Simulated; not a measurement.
# Ag3Sb: a trial structure relaxed, part 2 of 2

Aim: relax Ag3Sb from this start, Li3N type (P6/mmm, No. 191), and see where it ends.

DFT PBE, scalar-relativistic, plane waves, PAW. The steps go on from the part before.

### 4 Full relaxation

Contents of input.yaml:

```yaml
crystal:
  lattice:
    - [4.9767481357, 0.0, 0.0]
    - [-2.4883740679, 4.3099903138, 0.0]
    - [0.0, 0.0, 5.3420242662]
  atoms:
    - { symbol: Ag, position: [0.0, 0.0, 0.5] }
    - { symbol: Ag, position: [0.3333333333, 0.6666666667, 0.0] }
    - { symbol: Ag, position: [0.6666666667, 0.3333333333, 0.0] }
    - { symbol: Sb, position: [0.0, 0.0, 0.0] }
basis:
  ecutwfc: 420
kpoints:
  mp_grid: { grid: [12, 12, 10] }
hamiltonian:
  xc: pbe
scf:
  occupations: { method: gaussian, width: 0.1 }
output:
  forces: true
  stress: true
  eigenvalues: true
relax:
  adjacent_minimum: "off"
  f_tol: 0.01
  max_steps: 80
  cell: { stress_tol: 0.05 }
```

The run is started by

```
$ dft run input.yaml --threads 1 --pin off --max-ram 2560MiB --backend cpu --events-out ev --progress --plain --runs-dir out
```

Log, shortened:

```text
Warning: RAYON_NUM_THREADS=1 ignored (pool sized by the plan → 1); use --threads N
[...]
Pseudopotentials: kind: paw
Pseudopotential: Ag, paw, valence charge 19, recommended cutoff 420 eV (normal), Ag.paw
Pseudopotential: Sb, paw, valence charge 15, recommended cutoff 420 eV (normal), Sb.paw
Functional definition: PBE
[...]
Crystal: 4 atoms, lattice volume = 114.585 Å³
Basis set: ecut = 420 eV, 2243 PW (Γ), exchange–correlation on 72×72×72 points (8 copies of the dense FFT grid, shifted against one another)
Bands: 44, of which v1, the nominal top of the filled ones, is band 36 counted from 1 (35 counted from 0)
Symmetry: 24 space group operations
Space group: P6/mmm (ITA 191), of the structure as read, at distance tolerance 4.9e-5 Å
k-points: 114 of 1440
[...]
       -0.000000      -0.004162       0.000000
        0.000000       0.000000       0.007432
  P = ⅓ Tr σ = -0.0003 GPa (-0.003 kbar)
--- Band table (eV; the first three rows and the last of 114) ---
[...]
--- Relaxed structure (3 steps of the walk, 3 accepted, 1 SCFs on fresh bases) ---
  F+E_penalty+E_count = -29255.26826010 eV   max|allowed force component| = 9.252e-17 eV/Å   (the final SCF, on the basis selected at the relaxed cell)
  cell:  # Å, volume = 114.9915 Å³
    - [4.9828336084582325, 2.8902811754069245e-11, 2.1368672960925168e-19]
    - [-2.491416804254147, 4.315260487741261, -1.0684336480570018e-19]
    - [2.293705977891049e-19, -1.1297156168787049e-33, 5.347888060845872]
  atoms:
    - { symbol: Ag, position: [2.407412430484045e-35, -3.2582994754194854e-36, 0.49999999999999994] }
    - { symbol: Ag, position: [0.3333333333333333, 0.6666666666666666, -7.851277451059324e-35] }
    - { symbol: Ag, position: [0.6666666666666667, 0.33333333333333326, 8.125016952883651e-35] }
    - { symbol: Sb, position: [-1.1831622834956577e-35, -5.1201848896576524e-36, -7.24454326306137e-71] }
```

Wall time 34 s (1 thread of AMD EPYC 9B45 (Zen 5), shared host); peak memory 0.71 GiB.

The steps of the relaxation:

| step | E - E(step 1) (eV/cell) | largest force component (eV/Å) | pressure (GPa) | volume (Å³) |
| --- | --- | --- | --- | --- |
| 1 | 0.0000 | 0.0000 | 0.15 | 114.58 |
| 2 | 0.0000 | 0.0000 | -0.04 | 115.10 |
| 3 | -0.0001 | 0.0000 | 0.00 | 114.99 |
| 4 | -0.0002 | 0.0000 | 0.00 | 114.99 |

Step 1 is the start. Step 4 repeats the geometry before it on a plane-wave basis chosen anew for that cell, so its energy need not be comparable with the rows above.

|  | before | after | change |
| --- | --- | --- | --- |
| a (Å) | 4.977 | 4.983 | +0.1 % |
| b (Å) | 4.977 | 4.983 | +0.1 % |
| c (Å) | 5.342 | 5.348 | +0.1 % |
| volume (Å³/atom) | 28.65 | 28.75 | +0.4 % |
| shortest distance (Å) | 2.671 | 2.674 | +0.1 % |
| space group (0.01 Å) | P6/mmm | P6/mmm | same |

The run keeps the 24 symmetry operations of the start, so it could not have lowered the symmetry.

### 5 Results

The summary covers parts 1 to 2. Changes of volume or cell count from the first structure of part 1.

Formation energies count from the elements, computed with the same settings in runs not shown here.

```
                          quantity                                                                       value
                              cell  a = 4.983 Å, b = 4.983 Å, c = 5.348 Å, α = 90.00°, β = 90.00°, γ = 120.00°
                       space group                                                            P6/mmm (No. 191)
                            volume                                                               28.75 Å³/atom
                   gap on the mesh                                                                none (metal)
formation energy from the elements                                                              +0.219 eV/atom
```

The space group stayed P6/mmm, and from the first guess the volume went from 21.06 to 28.75 Å³/atom. The formation energy of +0.22 eV/atom is positive, so the elements lie lower than this structure; another structure of the compound can lie lower. The runs treat Sb without spin-orbit coupling.
